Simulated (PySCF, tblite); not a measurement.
# C₄H₁₁GeNS: geometry, infrared bands and NMR shifts

Aim: predict the infrared bands and NMR shifts of C₄H₁₁GeNS (`C=CC[CH2][Ge@@H]([NH2])[SH]`).

The runs use tblite 0.8.0 and PySCF 2.14.0, with density-fitted response routines of our own; the level of theory stands in each step. All values are computed, except where a source is named. Atoms are numbered from 0 throughout.

### 1 The starting structure

18 atoms, charge 0, multiplicity 1; geometry from: force field or distance geometry start.

Bonds of the start (Å): C0–C1 1.32, C1–C2 1.51, C2–C3 1.49, C3–Ge4 1.91, Ge4–N5 1.87, Ge4–S6 2.24, C0–H7 1.08, C0–H8 1.09, C1–H9 1.08, C2–H10 1.11, C2–H11 1.13, C3–H12 1.12, C3–H13 1.12, Ge4–H14 1.56, N5–H15 1.04, N5–H16 1.02, S6–H17 1.41.

### 2 Geometry optimisation with GFN2-xTB

What the job is given:

```
{"job": {"kind": "relax", "xc": "GFN2-xTB", "basis": "xTB"}, "charge": 0, "multiplicity": 1}
C     -2.965500    -0.423900    -0.738500
C     -1.667200    -0.482500    -0.941900
C     -0.812300    -1.091900     0.144200
C      0.148200    -0.044700     0.586600
Ge     1.340500     0.613700    -0.759100
N      2.132400     2.140100    -0.036500
S      3.027200    -0.818200    -1.115300
H     -3.671200    -0.005600    -1.433400
H     -3.365100    -0.813700     0.199400
H     -1.233900    -0.108100    -1.852800
H     -0.340200    -2.035500    -0.190700
H     -1.516900    -1.289600     1.004200
H      0.770400    -0.449100     1.429100
H     -0.399500     0.843900     0.988500
H      0.627800     0.958100    -2.103900
H      3.050800     1.956200     0.414900
H      2.053500     2.982400    -0.608800
H      2.812300    -1.925400    -0.262400
```

Command:

```sh
$ OMP_NUM_THREADS=1 python probes_run.py task.json out
```

This one command runs all jobs of the session in turn.

Output:

```text
step      E/eV     max force
  0    -605.05224    1.956
  1    -605.24365    1.040
  2    -605.33795    0.557
  3    -605.38035    0.682
  4    -605.44060    0.663
  5    -605.47370    0.633
  6    -605.49884    0.351
  7    -605.52247    0.389
  8    -605.54430    0.508
  9    -605.55798    0.414
 10    -605.56893    0.191
 11    -605.57533    0.226
 12    -605.58116    0.201
 13    -605.58597    0.205
 14    -605.58900    0.105
 15    -605.59072    0.097
 16    -605.59218    0.106
 17    -605.59349    0.131
 18    -605.59460    0.104
 19    -605.59552    0.073
 20    -605.59638    0.071
 21    -605.59724    0.075
 22    -605.59799    0.078
 23    -605.59851    0.067
 24    -605.59892    0.048
 25    -605.59938    0.072
 26    -605.60001    0.100
 27    -605.60078    0.093
 28    -605.60156    0.057
 29    -605.60234    0.061
 30    -605.60327    0.101
 31    -605.60458    0.148
 32    -605.60622    0.157
 33    -605.60789    0.126
 34    -605.60947    0.097
 35    -605.61098    0.117
 36    -605.61264    0.152
 37    -605.61457    0.156
 38    -605.61656    0.126
 39    -605.61767    0.204
 40    -605.61971    0.136
 41    -605.62113    0.107
 42    -605.62389    0.106
 43    -605.62469    0.068
 44    -605.62592    0.071
 45    -605.62712    0.092
 46    -605.62845    0.148
 47    -605.63062    0.147
 48    -605.63296    0.127
 49    -605.63603    0.120
 50    -605.63767    0.134
 51    -605.64105    0.083
 52    -605.64269    0.089
 53    -605.64382    0.099
 54    -605.64534    0.096
 55    -605.64665    0.082
 56    -605.64770    0.086
 57    -605.64836    0.099
 58    -605.64892    0.060
 59    -605.64940    0.048
 60    -605.64975    0.051
 61    -605.65021    0.056
 62    -605.65061    0.058
 63    -605.65104    0.057
 64    -605.65153    0.056
 65    -605.65215    0.057
 66    -605.65287    0.067
 67    -605.65363    0.064
 68    -605.65425    0.052
 69    -605.65466    0.048
 70    -605.65498    0.049
 71    -605.65539    0.050
 72    -605.65592    0.053
 73    -605.65644    0.046
 74    -605.65678    0.034
 75    -605.65700    0.036
 76    -605.65730    0.046
 77    -605.65779    0.062
 78    -605.65839    0.052
 79    -605.65887    0.073
 80    -605.65907    0.070
 81    -605.65938    0.034
 82    -605.65964    0.035
 83    -605.66005    0.043
 84    -605.66036    0.033
 85    -605.66061    0.029
 86    -605.66077    0.027
 87    -605.66090    0.039
 88    -605.66100    0.037
 89    -605.66110    0.029
 90    -605.66121    0.025
 91    -605.66133    0.030
 92    -605.66150    0.037
 93    -605.66175    0.045
 94    -605.66209    0.046
 95    -605.66254    0.050
 96    -605.66313    0.057
 97    -605.66380    0.073
 98    -605.66469    0.122
 99    -605.66486    0.202
100    -605.66695    0.094
101    -605.66849    0.079
102    -605.67030    0.102
103    -605.67095    0.063
104    -605.67184    0.060
105    -605.67304    0.092
106    -605.67341    0.050
107    -605.67370    0.044
108    -605.67397    0.045
109    -605.67433    0.052
110    -605.67483    0.057
111    -605.67534    0.060
112    -605.67584    0.048
113    -605.67626    0.056
114    -605.67633    0.112
115    -605.67694    0.044
116    -605.67717    0.045
117    -605.67746    0.035
118    -605.67754    0.037
119    -605.67772    0.041
120    -605.67782    0.043
121    -605.67799    0.038
122    -605.67815    0.033
123    -605.67832    0.039
124    -605.67844    0.025
125    -605.67854    0.021
126    -605.67862    0.024
127    -605.67869    0.031
128    -605.67877    0.033
129    -605.67886    0.023
130    -605.67893    0.023
131    -605.67897    0.015
132    -605.67899    0.013
133    -605.67900    0.010
134    -605.67901    0.009
```

Step by step: (not every step is listed)

```tsv
step	energy from step 0 (eV)	largest force (eV/Å)
0	0.0000	1.9560
1	-0.1914	1.0399
2	-0.2857	0.5571
3	-0.3281	0.6823
4	-0.3884	0.6633
5	-0.4215	0.6332
6	-0.4466	0.3508
7	-0.4702	0.3894
8	-0.4921	0.5085
20	-0.5441	0.0707
32	-0.5540	0.1573
44	-0.5737	0.0708
56	-0.5955	0.0856
68	-0.6020	0.0515
80	-0.6068	0.0699
92	-0.6093	0.0373
104	-0.6196	0.0597
116	-0.6249	0.0446
128	-0.6265	0.0328
129	-0.6266	0.0232
130	-0.6267	0.0227
131	-0.6267	0.0151
132	-0.6268	0.0126
133	-0.6268	0.0103
134	-0.6268	0.0091
```

Close pairs (by a distance rule), those that changed most:

```tsv
bond	before (Å)	after (Å)	change (Å)
S6–H17	1.414	1.327	-0.087
C3–Ge4	1.915	1.998	+0.083
Ge4–H14	1.560	1.512	-0.048
Ge4–N5	1.865	1.821	-0.045
C2–C3	1.488	1.527	+0.039
C2–H11	1.129	1.093	-0.036
C3–H12	1.123	1.093	-0.030
N5–H15	1.040	1.010	-0.030
```

The final coordinates are the input of the step that follows.

### 3 Harmonic vibrations with GFN2-xTB

What the job is given:

```
{"job": {"kind": "ir", "xc": "GFN2-xTB", "basis": "xTB"}, "charge": 0, "multiplicity": 1}
C     -3.039971    -0.658954    -0.794367
C     -1.723646    -0.700144    -0.859302
C     -0.822248    -1.026289     0.286476
C      0.056298     0.168673     0.651610
Ge     1.286120     0.791254    -0.794346
N      2.387524     2.027684    -0.037507
S      2.406088    -0.929754    -1.713375
H     -3.647995    -0.409966    -1.647208
H     -3.569175    -0.880012     0.118817
H     -1.210438    -0.476731    -1.788955
H     -0.183717    -1.870151     0.004177
H     -1.414137    -1.322773     1.156457
H      0.672533    -0.080165     1.519286
H     -0.568154     1.015706     0.932458
H      0.664139     1.525377    -1.960662
H      2.846450     1.780106     0.827688
H      3.068377     2.465684    -0.641605
H      2.783194    -1.413227    -0.536059
```

Output:

```text
mode    cm-1     km/mol
  1      31.2      0.36
  2      49.6      0.02
  3      93.4      2.31
  4     107.8      0.83
  5     115.8     31.20
  6     159.5      8.11
  7     165.9     21.37
  8     187.5     30.47
  9     219.9      4.26
 10     330.8      3.03
 11     352.6     28.72
 12     438.0      0.61
 13     514.6    295.42
 14     537.6     12.64
 15     562.6     59.32
 16     614.6    100.88
 17     642.8      6.54
 18     659.8     61.89
 19     730.7    101.60
 20     757.7     97.57
 21     792.2    119.63
 22     895.6      6.13
 23     908.4      3.47
 24     935.7     15.67
 25    1013.8     17.13
 26    1033.3      0.35
 27    1096.3      9.32
 28    1121.8      2.35
 29    1204.5      3.68
 30    1253.3      6.86
 31    1275.3      0.60
 32    1322.3      0.03
 33    1416.2      2.18
 34    1448.2      0.71
 35    1475.9      3.06
 36    1494.3     30.51
 37    1723.6     12.69
 38    1910.9    338.85
 39    2421.1    122.79
 40    2930.7     24.30
 41    2938.4     54.76
 42    2962.6     45.14
 43    2987.3     30.02
 44    3017.0     62.25
 45    3094.7     30.04
 46    3124.6     40.81
 47    3425.4      3.79
 48    3450.9      0.67
```

Which atoms move in the most intense modes:

```tsv
cm⁻¹	km/mol	atoms
515	295.4	N5 44 %, H15 24 %, H16 23 %
615	100.9	H14 42 %, H15 19 %, N5 15 %
731	101.6	H17 55 %, H14 32 %
758	97.6	C3 28 %, H12 25 %, H13 17 %, H14 12 %
792	119.6	H15 33 %, H16 27 %, H14 25 %, N5 12 %
1911	338.9	H14 98 %
2421	122.8	H17 97 %
3017	62.2	H9 91 %
```

### 4 Shielding tensors: PBE0/pcSseg-1

Same as in step 3 but for these lines:

```diff
@@ -1,2 +1,2 @@
-{"job": {"kind": "ir", "xc": "GFN2-xTB", "basis": "xTB"}, "charge": 0, "multiplicity": 1}
+{"job": {"kind": "nmr", "xc": "PBE0", "basis": "pcSseg-1"}, "charge": 0, "multiplicity": 1}
 C     -3.039971    -0.658954    -0.794367
```

Level: GIAO PBE0/pcSseg-1 NMR shielding, non-relativistic, gas phase.

Output:

```text
coarse grid: 66768 points
cycle   1  E = -2687.9722940019  dE = -9.890e-02  |g| = 1.010e+00  |ddm| = 3.850e+00
cycle   2  E = -2687.9122532257  dE =  6.004e-02  |g| = 1.133e+00  |ddm| = 1.316e+00
cycle   3  E = -2688.0851715215  dE = -1.729e-01  |g| = 1.267e-01  |ddm| = 8.297e-01
cycle   4  E = -2688.0878508670  dE = -2.679e-03  |g| = 5.956e-02  |ddm| = 1.502e-01
cycle   5  E = -2688.0886163753  dE = -7.655e-04  |g| = 8.949e-03  |ddm| = 5.605e-02
cycle   6  E = -2688.0886337627  dE = -1.739e-05  |g| = 3.090e-03  |ddm| = 1.211e-02
cycle   7  E = -2688.0886358295  dE = -2.067e-06  |g| = 9.758e-04  |ddm| = 3.052e-03
final grid: 139704 points
cycle   8  E = -2688.0886388039  dE =  3.200e-07  |g| = 1.620e-03  |ddm| = 3.641e-03
cycle   9  E = -2688.0886374308  dE =  1.373e-06  |g| = 2.821e-03  |ddm| = 3.653e-03
cycle  10  E = -2688.0886394919  dE = -2.061e-06  |g| = 1.163e-04  |ddm| = 2.262e-03
cycle  11  E = -2688.0886394955  dE = -3.607e-09  |g| = 2.471e-05  |ddm| = 1.437e-04
cycle  12  E = -2688.0886394956  dE = -8.367e-11  |g| = 5.091e-06  |ddm| = 2.097e-05
converged SCF energy = -2688.0886394956

GIAO shielding tensors (ppm)
atom      isotropic    diamagn.    paramagn.     s11        s22        s33       span
  0 C       66.445     252.361    -185.915    -44.887     86.949    157.274    202.161
  1 C       38.349     258.432    -220.084    -87.661     45.857    156.851    244.512
  2 C      152.279     247.243     -94.964    140.058    150.247    166.532     26.474
  3 C      160.454     252.518     -92.064    144.932    160.235    176.195     31.264
  4 Ge    1303.890    2757.940   -1454.049   1134.499   1372.801   1404.371    269.872
  5 N      236.756     316.971     -80.215    217.121    237.474    255.672     38.551
  6 S      706.254    1057.660    -351.406    605.870    675.659    837.233    231.363
  7 H       26.464      28.819      -2.355     23.211     25.063     31.117      7.907
  8 H       26.305      30.680      -4.375     22.665     25.424     30.827      8.161
  9 H       25.532      32.789      -7.257     21.589     23.246     31.761     10.172
 10 H       29.085      31.613      -2.528     24.574     29.933     32.747      8.173
 11 H       29.424      32.120      -2.696     24.811     27.845     35.617     10.806
 12 H       30.530      33.290      -2.760     25.057     30.191     36.342     11.285
 13 H       30.353      32.991      -2.638     25.107     29.420     36.533     11.427
 14 H       26.241      29.921      -3.680     19.662     21.445     37.616     17.954
 15 H       31.438      31.855      -0.417     23.952     28.264     42.097     18.145
 16 H       31.220      29.214       2.006     23.333     26.718     43.607     20.274
 17 H       31.887      31.263       0.624     24.478     28.711     42.470     17.992
```

It took 71 s on 1 thread of Arm Neoverse N1, shared host; peak memory 0.85 GiB.

Shifts follow as δ = σ(reference) − σ, with reference shieldings (ppm) from runs at the same level and on the same kind of geometry: 1H TMS 31.72, 13C TMS 186.9, 15N NH3 267.7, 33S CS2 504, 73Ge GeMe4 1331. The references are single molecules in the gas phase, so shifts against H2O, NH3, PH3, H3PO4 or CFCl3 are not on the usual liquid scales and can be off by tens of ppm. Atoms listed in one row are averaged.

```tsv
atoms	environment	σ (ppm)	δ (ppm)
C1	alkene CH	38.3	148.6
C0	terminal =CH2 carbon	66.4	120.5
C2	allylic sp3 CH2	152.3	34.6
C3	sp3 CH2 bonded to Ge	160.5	26.5
H9	hydrogen on an alkene CH	25.53	6.19
H14	hydrogen on a germanium bonded to C, N, S	26.24	5.48
H8	hydrogen on a terminal =CH2 carbon	26.31	5.41
H7	hydrogen on a terminal =CH2 carbon	26.46	5.25
H10	hydrogen on an allylic sp3 CH2	29.08	2.63
H11	hydrogen on an allylic sp3 CH2	29.42	2.29
H13	hydrogen on an sp3 CH2 bonded to Ge	30.35	1.36
H12	hydrogen on an sp3 CH2 bonded to Ge	30.53	1.19
H15, H16	hydrogen on a nitrogen bonded to Ge	31.33	0.39
H17	hydrogen on a sulfur bonded to Ge	31.89	-0.17
Ge4	germanium bonded to C, N, S, H	1304	27
N5	nitrogen bonded to Ge, 2 H	236.8	31.0
S6	sulfur bonded to Ge, H	706	-203
```

The run also stored atomic charges by several schemes (e):

```tsv
atoms	Mulliken	IAO	Hirshfeld	ESP fit
C0	-0.14	-0.32	-0.11	-0.46
C1	-0.27	-0.13	-0.04	-0.11
C2	-0.15	-0.25	-0.07	-0.06
C3	-0.48	-0.49	-0.14	-0.38
Ge4	0.59	0.81	0.39	0.59
N5	-0.66	-0.80	-0.33	-1.01
S6	-0.32	-0.35	-0.18	-0.43
```

Mayer bond orders: C0–C1 2.00, C1–C2 1.03, C2–C3 1.01, C3–Ge4 0.94, Ge4–N5 0.98, Ge4–S6 1.00.

### 5 Outcome

| quantity | value |
| --- | --- |
| strongest single infrared mode (GFN2-xTB) | 1911 cm⁻¹, 339 km/mol |
| zero-point energy (GFN2-xTB) | 85.7 kcal/mol |
| 13C shifts against TMS (PBE0/pcSseg-1) | 148.6, 120.5, 34.6, 26.5 ppm |
| 1H shifts against TMS (PBE0/pcSseg-1, means over atoms taken as alike) | 6.19, 5.48, 5.41, 5.25, 2.63, 2.29, 1.36, 1.19, 0.39, -0.17 ppm |
| 73Ge shifts against GeMe4 (PBE0/pcSseg-1) | 27 ppm |
| 15N shifts against NH3 (PBE0/pcSseg-1) | 31.0 ppm |
| 33S shifts against CS2 (PBE0/pcSseg-1) | -203 ppm |

**Reading.** Relaxing lowered the energy by 0.627 eV in 134 steps; the close pair that moved most is S6–H17, from 1.414 to 1.327 Å. No mode is imaginary among the 48: a minimum at this level. The strongest single mode, at 1911 cm⁻¹, moves mainly H14. Unscaled tight-binding wavenumbers are off by several per cent, some by more. Its intensities can rank the bands wrongly. The most deshielded carbon is C1 (alkene CH), at 148.6 ppm: as expected for a trigonal carbon in a double bond. H9 (hydrogen on an alkene CH) lies farthest downfield among hydrogen, at 6.19 ppm; a vinylic proton, deshielded by the sp2 carbon and the C=C anisotropy. At PBE0/pcSseg-1: The widest tensor belongs to Ge4: span 270 ppm, with a paramagnetic part of -1454 ppm. Spin-orbit coupling is left out, which matters for shieldings and couplings at and beside the heavy atoms.
